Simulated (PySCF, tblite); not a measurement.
**C5H11FGeSi2: geometry, infrared bands and NMR shifts**

Aim: predict the infrared bands and NMR shifts of C5H11FGeSi2 (`C#C[Si@@H]1C[Si@@H](CF)[CH2][GeH2]1`).

Computed with tblite 0.8.0 and PySCF 2.14.0, with density-fitted response routines of our own, on a single molecule in the gas phase. Atoms count from 0, in the outputs and in this text.

## 1. Starting geometry

20 atoms, charge 0, multiplicity 1; geometry from: force field or distance geometry start.

Bonds of the start (Å): C0–C1 1.21, C1–Si2 1.81, Si2–C3 1.87, C3–Si4 1.88, Si4–C5 1.86, C5–F6 1.38, Si4–C7 1.88, C7–Ge8 1.94, Ge8–Si2 2.30, C0–H9 1.05, Si2–H10 1.46, C3–H11 1.12, C3–H12 1.09, Si4–H13 1.47, C5–H14 1.12, C5–H15 1.11, C7–H16 1.11, C7–H17 1.11, Ge8–H18 1.55, Ge8–H19 1.55.

## 2. Relaxing the molecule with GFN2-xTB

What the job is given:

```
{"job": {"kind": "relax", "xc": "GFN2-xTB", "basis": "xTB"}, "charge": 0, "multiplicity": 1}
C      3.892100     0.510600    -1.551300
C      2.913100     0.225700    -0.901200
Si     1.471300    -0.220900     0.103100
C      0.177400    -1.058600    -0.962600
Si    -1.503400    -0.476400    -0.360800
C     -1.971400    -1.380000     1.196500
F     -2.048100    -2.731200     0.938900
C     -1.373400     1.365200    -0.001200
Ge     0.364300     1.670800     0.800500
H      4.727200     0.769100    -2.124900
H      1.821700    -1.054500     1.251900
H      0.258800    -2.171400    -0.860200
H      0.310500    -0.762300    -2.002400
H     -2.519000    -0.728300    -1.397600
H     -1.198700    -1.187400     1.977500
H     -2.951100    -1.009800     1.572300
H     -2.188900     1.682100     0.685100
H     -1.447400     1.919100    -0.958100
H      0.245700     1.684800     2.350700
H      1.014300     2.964100     0.240700
```

Command:

```
$ OMP_NUM_THREADS=1 python probes_run.py task.json out
```

One launch serves the whole session: the jobs run in the order shown.

**Question.** This job is followed by: GFN2-xTB harmonic vibrations, gas phase; GIAO PBE0/pcSseg-1 NMR shielding, non-relativistic, gas phase. What will the session give for the following? strongest single infrared mode (GFN2-xTB); zero-point energy (GFN2-xTB); 13C shifts against TMS (PBE0/pcSseg-1); 1H shifts against TMS (PBE0/pcSseg-1); 29Si shifts against TMS (PBE0/pcSseg-1); 19F shifts against CFCl3 (PBE0/pcSseg-1); 73Ge shifts against GeMe4 (PBE0/pcSseg-1).

**Answer**, as computed:

| quantity | value |
| --- | --- |
| strongest single infrared mode (GFN2-xTB) | 1915 cm⁻¹, 580 km/mol |
| zero-point energy (GFN2-xTB) | 83.1 kcal/mol |
| 13C shifts against TMS (PBE0/pcSseg-1) | 106.6, 87.5, 78.8, -3.8, -10.3 ppm |
| 1H shifts against TMS (PBE0/pcSseg-1) | 5.07, 4.92, 4.74, 4.41, 4.15, 3.78, 2.11, 1.02, 0.15, -0.07, -0.08 ppm |
| 29Si shifts against TMS (PBE0/pcSseg-1) | -8.1, -58.8 ppm |
| 19F shifts against CFCl3 (PBE0/pcSseg-1) | -305.5 ppm |
| 73Ge shifts against GeMe4 (PBE0/pcSseg-1) | -241 ppm |

**Reading.** Relaxing lowered the energy by 0.386 eV in 74 steps; the close pair that moved most is Si4–C5, from 1.860 to 1.920 Å. No mode is imaginary among the 54: a minimum at this level. The strongest single mode, at 1915 cm⁻¹, moves mainly H18 and H19. Unscaled tight-binding wavenumbers are off by several per cent, some by more. Its intensities can rank the bands wrongly. At PBE0/pcSseg-1: The largest span, 293 ppm, is at C1, where the paramagnetic term is -158 ppm. Spin-orbit coupling is left out, which matters for shieldings and couplings at and beside the heavy atoms.

Wall-clock with 20 atoms in the input: PBE0/pcSseg-1 NMR shielding in PySCF, 2 min, on one thread of Arm Neoverse N1. Time covers all that its run computed. The hosts were shared with other jobs, which can slow a run.
